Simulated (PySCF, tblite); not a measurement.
**C₄H₉AsOS: geometry, infrared bands and NMR shifts**

What infrared bands and NMR shifts should C₄H₉AsOS (`COC(=S)C[AsH]C`) show?

Programs: tblite 0.8.0 and PySCF 2.14.0, with density-fitted response routines of our own. Each step states its level of theory. These are calculated values for one molecule in the gas phase, unless marked as measured. Atoms are numbered from 0 throughout.

## (1) The molecule as given

16 atoms, charge 0, multiplicity 1; geometry from: force field or distance geometry start.

Bonds of the start (Å): C0–O1 1.41, O1–C2 1.40, C2–S3 1.65, C2–C4 1.47, C4–As5 1.93, As5–C6 1.94, C0–H7 1.11, C0–H8 1.11, C0–H9 1.13, C4–H10 1.12, C4–H11 1.12, As5–H12 1.57, C6–H13 1.11, C6–H14 1.12, C6–H15 1.14.

## (2) Relaxing the molecule with GFN2-xTB

Job settings and geometry (Å):

```
{"job": {"kind": "relax", "xc": "GFN2-xTB", "basis": "xTB"}, "charge": 0, "multiplicity": 1}
C     -2.635900     0.532700     0.853500
O     -1.289700     0.381700     0.463100
C     -0.969000    -0.078000    -0.818500
S     -2.143800    -0.894200    -1.640000
C      0.333600     0.173800    -1.440000
As     1.800000    -0.593900    -0.443500
C      2.365300     0.369300     1.140900
H     -2.646100     0.899800     1.904000
H     -3.188300     1.202600     0.166600
H     -3.081900    -0.501200     0.817300
H      0.408300    -0.239700    -2.480800
H      0.428200     1.283800    -1.589300
H      3.005900    -0.889000    -1.401000
H      1.544100     0.695200     1.806400
H      3.028500     1.222900     0.865500
H      3.033100    -0.289400     1.784300
```

On the command line:

```sh
$ OMP_NUM_THREADS=1 python probes_run.py task.json out
```

One launch serves the whole session: the jobs run in the order shown.

Standard output:

```text
step      E/eV     max force
  0    -619.25286    4.220
  1    -619.76103    2.943
  2    -620.07387    1.284
  3    -620.23362    1.014
  4    -620.32984    0.933
  5    -620.39138    0.810
  6    -620.47371    0.798
  7    -620.53703    0.801
  8    -620.58154    0.529
  9    -620.61331    0.395
 10    -620.63908    0.407
 11    -620.65902    0.409
 12    -620.67138    0.280
 13    -620.68429    0.311
 14    -620.69722    0.372
 15    -620.70749    0.308
 16    -620.71366    0.186
 17    -620.71720    0.154
 18    -620.72092    0.183
 19    -620.72601    0.232
 20    -620.73163    0.251
 21    -620.73730    0.247
 22    -620.74406    0.244
 23    -620.75264    0.337
 24    -620.76154    0.335
 25    -620.76868    0.214
 26    -620.77287    0.161
 27    -620.77494    0.104
 28    -620.77637    0.077
 29    -620.77766    0.099
 30    -620.77891    0.098
 31    -620.78019    0.111
 32    -620.78158    0.104
 33    -620.78318    0.110
 34    -620.78491    0.141
 35    -620.78643    0.120
 36    -620.78750    0.077
 37    -620.78825    0.064
 38    -620.78888    0.069
 39    -620.78947    0.081
 40    -620.79005    0.058
 41    -620.79059    0.052
 42    -620.79112    0.055
 43    -620.79170    0.084
 44    -620.79243    0.097
 45    -620.79341    0.080
 46    -620.79463    0.084
 47    -620.79593    0.077
 48    -620.79710    0.091
 49    -620.79805    0.085
 50    -620.79873    0.050
 51    -620.79917    0.051
 52    -620.79954    0.056
 53    -620.79996    0.056
 54    -620.80049    0.062
 55    -620.80107    0.076
 56    -620.80154    0.066
 57    -620.80191    0.042
 58    -620.80224    0.043
 59    -620.80259    0.047
 60    -620.80291    0.043
 61    -620.80315    0.035
 62    -620.80335    0.039
 63    -620.80356    0.036
 64    -620.80380    0.051
 65    -620.80406    0.049
 66    -620.80430    0.039
 67    -620.80451    0.035
 68    -620.80471    0.035
 69    -620.80490    0.041
 70    -620.80508    0.033
 71    -620.80527    0.038
 72    -620.80549    0.036
 73    -620.80576    0.040
 74    -620.80604    0.038
 75    -620.80622    0.025
 76    -620.80631    0.022
 77    -620.80638    0.023
 78    -620.80647    0.031
 79    -620.80659    0.037
 80    -620.80674    0.029
 81    -620.80688    0.028
 82    -620.80704    0.031
 83    -620.80721    0.030
 84    -620.80741    0.056
 85    -620.80759    0.028
 86    -620.80775    0.046
 87    -620.80785    0.024
 88    -620.80791    0.019
 89    -620.80796    0.023
 90    -620.80805    0.026
 91    -620.80813    0.024
 92    -620.80821    0.019
 93    -620.80826    0.018
 94    -620.80832    0.017
 95    -620.80840    0.022
 96    -620.80849    0.030
 97    -620.80860    0.026
 98    -620.80873    0.026
 99    -620.80889    0.039
100    -620.80913    0.052
101    -620.80951    0.071
102    -620.81000    0.078
103    -620.81050    0.056
104    -620.81102    0.059
105    -620.81142    0.057
106    -620.81167    0.069
107    -620.81156    0.133
108    -620.81229    0.084
109    -620.81260    0.037
110    -620.81302    0.037
111    -620.81335    0.128
112    -620.81382    0.029
113    -620.81401    0.027
114    -620.81425    0.070
115    -620.81441    0.025
116    -620.81453    0.026
117    -620.81488    0.039
118    -620.81508    0.046
119    -620.81532    0.038
120    -620.81564    0.050
121    -620.81597    0.045
122    -620.81613    0.082
123    -620.81643    0.042
124    -620.81665    0.034
125    -620.81699    0.057
126    -620.81742    0.062
127    -620.81819    0.110
128    -620.81790    0.227
129    -620.81930    0.137
130    -620.81992    0.053
131    -620.82080    0.048
132    -620.81036    0.602
133    -620.82190    0.123
134    -620.82239    0.120
135    -620.82341    0.038
136    -620.82426    0.157
137    -620.82476    0.061
138    -620.82527    0.034
139    -620.82586    0.038
140    -620.82617    0.046
141    -620.82641    0.064
142    -620.82682    0.055
143    -620.82740    0.072
144    -620.82797    0.075
145    -620.82815    0.063
146    -620.82860    0.054
147    -620.82895    0.057
148    -620.82927    0.060
149    -620.82957    0.067
150    -620.82984    0.071
151    -620.83038    0.053
152    -620.83091    0.057
153    -620.83150    0.058
154    -620.83195    0.055
155    -620.83236    0.064
156    -620.83225    0.225
157    -620.83313    0.137
158    -620.83403    0.083
159    -620.83536    0.129
160    -620.83663    0.116
161    -620.83753    0.179
162    -620.83772    0.147
163    -620.83919    0.141
164    -620.83976    0.061
165    -620.84025    0.063
166    -620.84092    0.124
167    -620.84116    0.047
168    -620.84139    0.041
169    -620.84168    0.053
170    -620.84187    0.047
171    -620.84202    0.044
172    -620.84217    0.040
173    -620.84235    0.038
174    -620.84260    0.037
175    -620.84295    0.045
176    -620.84348    0.063
177    -620.84435    0.087
178    -620.84575    0.099
179    -620.84551    0.322
180    -620.84949    0.114
181    -620.85184    0.114
182    -620.85571    0.187
183    -620.85518    0.203
184    -620.85918    0.123
185    -620.86047    0.124
186    -620.86193    0.097
187    -620.86353    0.075
188    -620.86372    0.212
189    -620.86489    0.065
190    -620.86566    0.040
191    -620.86687    0.074
192    -620.86752    0.097
193    -620.86850    0.077
194    -620.86906    0.175
195    -620.87031    0.132
196    -620.87077    0.160
197    -620.87205    0.042
198    -620.87281    0.132
199    -620.87345    0.113
200    -620.87471    0.061
201    -620.87559    0.054
202    -620.87622    0.106
203    -620.87733    0.121
204    -620.87812    0.065
205    -620.87895    0.083
206    -620.87947    0.059
207    -620.87999    0.051
208    -620.88060    0.057
209    -620.88087    0.052
210    -620.88105    0.034
211    -620.88124    0.020
212    -620.88134    0.017
213    -620.88139    0.014
214    -620.88141    0.016
215    -620.88143    0.016
216    -620.88145    0.016
217    -620.88148    0.018
218    -620.88152    0.021
219    -620.88157    0.020
220    -620.88164    0.020
221    -620.88172    0.018
222    -620.88183    0.022
223    -620.88193    0.021
224    -620.88204    0.023
225    -620.88217    0.029
226    -620.88232    0.033
227    -620.88246    0.032
228    -620.88257    0.028
229    -620.88265    0.018
230    -620.88275    0.022
231    -620.88285    0.024
232    -620.88295    0.029
233    -620.88302    0.018
234    -620.88307    0.025
235    -620.88312    0.020
236    -620.88316    0.019
237    -620.88320    0.015
238    -620.88323    0.012
239    -620.88326    0.012
240    -620.88328    0.007
```

The steps of the relaxation: (not every step is listed)

```
step  energy from step 0 (eV)  largest force (eV/Å)
   0                   0.0000                4.2202
   1                  -0.5082                2.9433
   2                  -0.8210                1.2843
   3                  -0.9808                1.0137
   4                  -1.0770                0.9327
   5                  -1.1385                0.8103
   6                  -1.2208                0.7982
   7                  -1.2842                0.8009
   8                  -1.3287                0.5293
  30                  -1.5260                0.0978
  52                  -1.5467                0.0559
  74                  -1.5532                0.0382
  96                  -1.5556                0.0295
 118                  -1.5622                0.0456
 140                  -1.5733                0.0461
 162                  -1.5849                0.1469
 184                  -1.6063                0.1227
 206                  -1.6266                0.0591
 228                  -1.6297                0.0281
 235                  -1.6303                0.0196
 236                  -1.6303                0.0192
 237                  -1.6303                0.0149
 238                  -1.6304                0.0120
 239                  -1.6304                0.0118
 240                  -1.6304                0.0073
```

Close pairs (by a distance rule), those that changed most:

```
   bond  before (Å)  after (Å)  change (Å)
 C4–As5       1.932      2.003      +0.071
  O1–C2       1.399      1.334      -0.065
As5–H12       1.568      1.511      -0.057
 C6–H15       1.137      1.089      -0.048
 C4–H11       1.124      1.090      -0.034
  C0–H9       1.127      1.093      -0.033
 As5–C6       1.938      1.969      +0.031
 C4–H10       1.122      1.093      -0.030
```

The end geometry stands in the next job.

## (3) Infrared spectrum with GFN2-xTB

Job settings and geometry (Å):

```
{"job": {"kind": "ir", "xc": "GFN2-xTB", "basis": "xTB"}, "charge": 0, "multiplicity": 1}
C     -2.506612    -0.036709     0.843615
O     -1.324575    -0.509602     0.229182
C     -0.785680     0.226596    -0.743998
S     -1.356477     1.683812    -1.203104
C      0.427724    -0.403691    -1.295508
As     1.583382    -0.849695     0.279061
C      2.055393     1.006156     0.738823
H     -2.770315    -0.769064     1.602186
H     -2.337105     0.942498     1.298755
H     -3.307433     0.056243     0.105395
H      0.170258    -1.344326    -1.788192
H      0.917479     0.259349    -2.008339
H      2.807767    -1.071595    -0.578403
H      1.217042     1.477142     1.253021
H      2.287178     1.586724    -0.152697
H      2.914377     1.022589     1.408794
```

Standard output:

```text
mode    cm-1     km/mol
  1      29.6      2.03
  2      50.1      1.25
  3     104.1      0.24
  4     138.4      1.15
  5     151.6      0.75
  6     168.3      5.68
  7     211.9      3.84
  8     252.9      7.74
  9     309.5      7.90
 10     475.7      5.64
 11     530.3      3.47
 12     575.5     48.64
 13     608.5     40.89
 14     666.8      4.51
 15     707.3     59.77
 16     744.3     13.81
 17     794.9      9.44
 18     831.3     55.07
 19     892.7     64.43
 20    1007.7     85.83
 21    1078.8      7.00
 22    1114.8     52.79
 23    1120.1      2.88
 24    1133.2      0.87
 25    1216.1    181.14
 26    1291.2    273.29
 27    1309.5      2.59
 28    1393.7     25.24
 29    1414.1      8.29
 30    1440.9     12.53
 31    1446.2      3.48
 32    1457.1      5.86
 33    1462.7     16.41
 34    1880.8    754.54
 35    2935.2     13.67
 36    2964.3     12.26
 37    2977.3      7.94
 38    2979.5      9.98
 39    2980.5     36.32
 40    2988.8      8.35
 41    2992.8     33.93
 42    3049.0      8.67
```

The strongest bands and the atoms that carry them (share of the mass-weighted mode):

```
cm⁻¹  km/mol                                  atoms
 707    59.8             H12 55 %, S3 14 %, O1 11 %
 831    55.1   H15 27 %, H14 23 %, C6 12 %, C4 10 %
 893    64.4  H12 34 %, H13 27 %, C6 16 %, H14 14 %
1008    85.8   H10 29 %, H11 18 %, C0 16 %, O1 13 %
1115    52.8            H11 45 %, H10 24 %, C4 13 %
1216   181.1              C2 62 %, O1 16 %, C4 11 %
1291   273.3                       C2 59 %, O1 11 %
1881   754.5                               H12 99 %
```

## (4) Nuclear shieldings: PBE0/pcSseg-1

The job, as its differences from that of step 3:

```diff
@@ -1,2 +1,2 @@
-{"job": {"kind": "ir", "xc": "GFN2-xTB", "basis": "xTB"}, "charge": 0, "multiplicity": 1}
+{"job": {"kind": "nmr", "xc": "PBE0", "basis": "pcSseg-1"}, "charge": 0, "multiplicity": 1}
 C     -2.506612    -0.036709     0.843615
```

Method: GIAO PBE0/pcSseg-1 NMR shielding, non-relativistic, gas phase.

Standard output:

```text
coarse grid: 61800 points
cycle   1  E = -2866.0648611823  dE = -4.778e-02  |g| = 8.780e-01  |ddm| = 3.732e+00
cycle   2  E = -2865.9897335512  dE =  7.513e-02  |g| = 9.684e-01  |ddm| = 1.178e+00
cycle   3  E = -2866.1396831348  dE = -1.499e-01  |g| = 2.240e-01  |ddm| = 8.826e-01
cycle   4  E = -2866.1500661405  dE = -1.038e-02  |g| = 9.181e-02  |ddm| = 2.867e-01
cycle   5  E = -2866.1519979220  dE = -1.932e-03  |g| = 2.653e-02  |ddm| = 1.101e-01
cycle   6  E = -2866.1521331970  dE = -1.353e-04  |g| = 7.251e-03  |ddm| = 2.557e-02
cycle   7  E = -2866.1521442319  dE = -1.103e-05  |g| = 1.636e-03  |ddm| = 8.712e-03
cycle   8  E = -2866.1521449149  dE = -6.831e-07  |g| = 3.056e-04  |ddm| = 1.930e-03
final grid: 129208 points
cycle   9  E = -2866.1521981050  dE = -2.518e-08  |g| = 3.809e-04  |ddm| = 1.562e-03
cycle  10  E = -2866.1521980249  dE =  8.011e-08  |g| = 6.733e-04  |ddm| = 1.048e-03
cycle  11  E = -2866.1521981402  dE = -1.153e-07  |g| = 1.033e-04  |ddm| = 7.326e-04
cycle  12  E = -2866.1521981427  dE = -2.593e-09  |g| = 9.930e-06  |ddm| = 1.120e-04
cycle  13  E = -2866.1521981428  dE = -1.455e-11  |g| = 4.894e-06  |ddm| = 1.357e-05
converged SCF energy = -2866.1521981428

GIAO shielding tensors (ppm)
atom      isotropic    diamagn.    paramagn.     s11        s22        s33       span
  0 C      126.609     243.021    -116.412     98.611    111.855    169.363     70.752
  1 O       71.690     402.094    -330.404   -196.985    142.569    269.486    466.471
  2 C      -44.443     257.263    -301.705   -215.120     -3.379     85.172    300.292
  3 S       53.608    1058.641   -1005.033   -480.288     -5.508    646.620   1126.909
  4 C      141.581     250.129    -108.548    121.573    134.432    168.736     47.163
  5 As    1518.888    2874.232   -1355.344   1359.659   1554.888   1642.116    282.457
  6 C      181.833     248.707     -66.873    167.336    186.428    191.737     24.401
  7 H       27.491      28.157      -0.666     23.578     26.271     32.623      9.044
  8 H       27.455      28.859      -1.404     23.818     25.448     33.100      9.281
  9 H       27.634      27.953      -0.319     23.583     25.073     34.245     10.662
 10 H       28.470      30.117      -1.648     24.777     26.628     34.004      9.226
 11 H       28.155      31.478      -3.323     22.923     28.548     32.993     10.069
 12 H       27.991      29.982      -1.992     21.783     22.972     39.216     17.434
 13 H       30.804      30.970      -0.166     25.301     30.152     36.958     11.657
 14 H       30.360      29.930       0.430     25.215     27.635     38.231     13.016
 15 H       30.852      28.413       2.439     25.345     27.111     40.100     14.755
```

It took 57 s on 1 thread of Arm Neoverse N1, shared host; peak memory 1 GiB.

Shifts follow as δ = σ(reference) − σ, with reference shieldings (ppm) from runs at the same level and on the same kind of geometry: 1H TMS 31.72, 13C TMS 186.9, 17O H2O 336.1, 33S CS2 504, 75As AsH3 1989. The references are single molecules in the gas phase, so shifts against H2O, NH3, PH3, H3PO4 or CFCl3 are not on the usual liquid scales and can be off by tens of ppm. Shifts against hydride references such as AlH4− lie on their own scale. Atoms listed in one row are averaged.

```
        atoms                               environment  σ (ppm)  δ (ppm)
           C2                       thiocarbonyl carbon    -44.4    231.4
           C0                 methyl carbon bonded to O    126.6     60.3
           C4                      sp3 CH2 bonded to As    141.6     45.3
           C6                methyl carbon bonded to As    181.8      5.1
   H7, H8, H9   hydrogen on a methyl carbon bonded to O    27.53     4.19
          H12      hydrogen on an arsenic bonded to 2 C    27.99     3.73
     H10, H11       hydrogen on an sp3 CH2 bonded to As    28.31     3.40
H13, H14, H15  hydrogen on a methyl carbon bonded to As    30.67     1.04
           O1     oxygen bound to a thiocarbonyl carbon     71.7    264.4
           S3                             thione sulfur       54      450
          As5                  arsenic bonded to 2 C, H     1519      470
```

The run also stored atomic charges by several schemes (e):

```
atoms  Mulliken    IAO  Hirshfeld  ESP fit
   C0     -0.02  -0.21      -0.04     0.01
   O1     -0.42  -0.29      -0.07    -0.17
   C2      0.03   0.14       0.10     0.31
   S3     -0.15  -0.19      -0.17    -0.31
   C4     -0.27  -0.46      -0.13    -0.50
  As5      0.06   0.39       0.18    -0.12
   C6     -0.42  -0.61      -0.18    -0.23
```

Mayer bond orders: C0–O1 0.87, O1–C2 1.11, C2–S3 1.74, C2–C4 0.99, C4–As5 0.96, As5–C6 1.03.

## (5) Summary of results

| quantity | value |
| --- | --- |
| strongest single infrared mode (GFN2-xTB) | 1881 cm⁻¹, 755 km/mol |
| zero-point energy (GFN2-xTB) | 74.2 kcal/mol |
| 13C shifts against TMS (PBE0/pcSseg-1) | 231.4, 60.3, 45.3, 5.1 ppm |
| 1H shifts against TMS (PBE0/pcSseg-1, means over atoms taken as alike) | 4.19, 3.73, 3.40, 1.04 ppm |
| 17O shifts against H2O (PBE0/pcSseg-1) | 264.4 ppm |
| 33S shifts against CS2 (PBE0/pcSseg-1) | 450 ppm |
| 75As shifts against AsH3 (PBE0/pcSseg-1) | 470 ppm |

**Reading.** Over 240 steps the energy fell by 1.630 eV; of the close pairs, C4–As5 changed most, 1.932 to 2.003 Å. No mode is imaginary among the 42: a minimum at this level. The strongest single mode, at 1881 cm⁻¹, moves mainly H12. Unscaled tight-binding wavenumbers are off by several per cent, some by more. Its intensities can rank the bands wrongly. C2 (thiocarbonyl carbon) lies farthest downfield among carbon, at 231.4 ppm; the small n→π* gap of C=S deshields it strongly. H7, H8, H9 (mean) (hydrogen on a methyl carbon bonded to O) lies farthest downfield among hydrogen, at 4.19 ppm; its carbon carries O, which withdraws density. At PBE0/pcSseg-1: Shielding is most anisotropic at S3 (span 1127 ppm, paramagnetic term -1005 ppm). Spin-orbit coupling is left out, which matters for shieldings and couplings at and beside the heavy atoms.
